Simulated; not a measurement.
# ScSnPt: the cost of one run

Method: DFT, PBE, plane-wave PAW, default files, scalar-relativistic, as far as a step names no other.

### Step 1. Starting point

The structure is hexagonal, space group P-62c (No. 190). The conventional cell has a = 7.384 Å, b = 7.384 Å, c = 7.295 Å, α = 90.00°, β = 90.00°, γ = 120.00°. Around Sc (site symmetry m) lie 5 Pt at 2.85 to 3.00 Å and 6 Sn at 3.06 to 3.23 Å. Sn (site symmetry 2) is surrounded by 4 Pt at 2.72 Å and 6 Sc at 3.06 to 3.23 Å. Around Pt (site symmetry -6) lie 6 Sn at 2.72 Å and 3 Sc at 2.92 Å. Pt (site symmetry 3) has 3 Sn at 2.72 Å and 6 Sc at 2.85 to 3.00 Å and 1 Pt at 3.11 Å as nearest neighbours.

As a file:

```
Sc Sn Pt
1.0
     7.38370    0.00000    0.00000
    -3.69185    6.39447    0.00000
     0.00000    0.00000    7.29470
Sc Sn Pt
6 6 6
Direct
  0.40470 0.01910 0.25000
  0.61440 0.59530 0.25000
  0.98090 0.38560 0.25000
  0.01910 0.40470 0.75000
  0.59530 0.61440 0.75000
  0.38560 0.98090 0.75000
  0.72699 0.00000 0.00000
  0.27301 0.27301 0.50000
  0.00000 0.72699 0.00000
  0.72699 0.00000 0.50000
  0.27301 0.27301 0.00000
  0.00000 0.72699 0.50000
  0.00000 0.00000 0.25000
  0.00000 0.00000 0.75000
  0.33333 0.66667 0.03656
  0.33333 0.66667 0.46344
  0.66667 0.33333 0.53656
  0.66667 0.33333 0.96344
```

### Step 2. Single point at the given positions

Contents of input.yaml:

```yaml
crystal:
  lattice:
    - [7.3837, 0.0, 0.0]
    - [-3.69185, 6.3944717739, 0.0]
    - [0.0, 0.0, 7.2947]
  atoms:
    - { symbol: Sc, position: [0.4047, 0.0191, 0.25] }
    - { symbol: Sc, position: [0.6144, 0.5953, 0.25] }
    - { symbol: Sc, position: [0.9809, 0.3856, 0.25] }
    - { symbol: Sc, position: [0.0191, 0.4047, 0.75] }
    - { symbol: Sc, position: [0.5953, 0.6144, 0.75] }
    - { symbol: Sc, position: [0.3856, 0.9809, 0.75] }
    - { symbol: Sn, position: [0.72699, 0.0, 0.0] }
    - { symbol: Sn, position: [0.27301, 0.27301, 0.5] }
    - { symbol: Sn, position: [0.0, 0.72699, 0.0] }
    - { symbol: Sn, position: [0.72699, 0.0, 0.5] }
    - { symbol: Sn, position: [0.27301, 0.27301, 0.0] }
    - { symbol: Sn, position: [0.0, 0.72699, 0.5] }
    - { symbol: Pt, position: [0.0, 0.0, 0.25] }
    - { symbol: Pt, position: [0.0, 0.0, 0.75] }
    - { symbol: Pt, position: [0.3333333333, 0.6666666667, 0.03656] }
    - { symbol: Pt, position: [0.3333333333, 0.6666666667, 0.46344] }
    - { symbol: Pt, position: [0.6666666667, 0.3333333333, 0.53656] }
    - { symbol: Pt, position: [0.6666666667, 0.3333333333, 0.96344] }
kpoints:
  mp_grid: { grid: [5, 5, 4] }
scf:
  occupations: { method: fermi_dirac, width: 0.05 }
hamiltonian:
  xc: pbe
  pseudopotentials: { kind: paw }
output:
  forces: true
  stress: true
  populations: true
  efg:
    quadrupole_moments_barn: { Sc: -0.22, Sn: -0.132 }
    contact_densities: true
```

Launch:

```bash
dft run input.yaml --threads 1 --pin off --max-ram 3072MiB --backend cpu --events-out ev --progress --plain --runs-dir out
```

Q: Estimate wall time and peak memory on 1 thread of Arm Neoverse V2, shared host.

About 1.9 min, with a peak of 0.98 GiB.
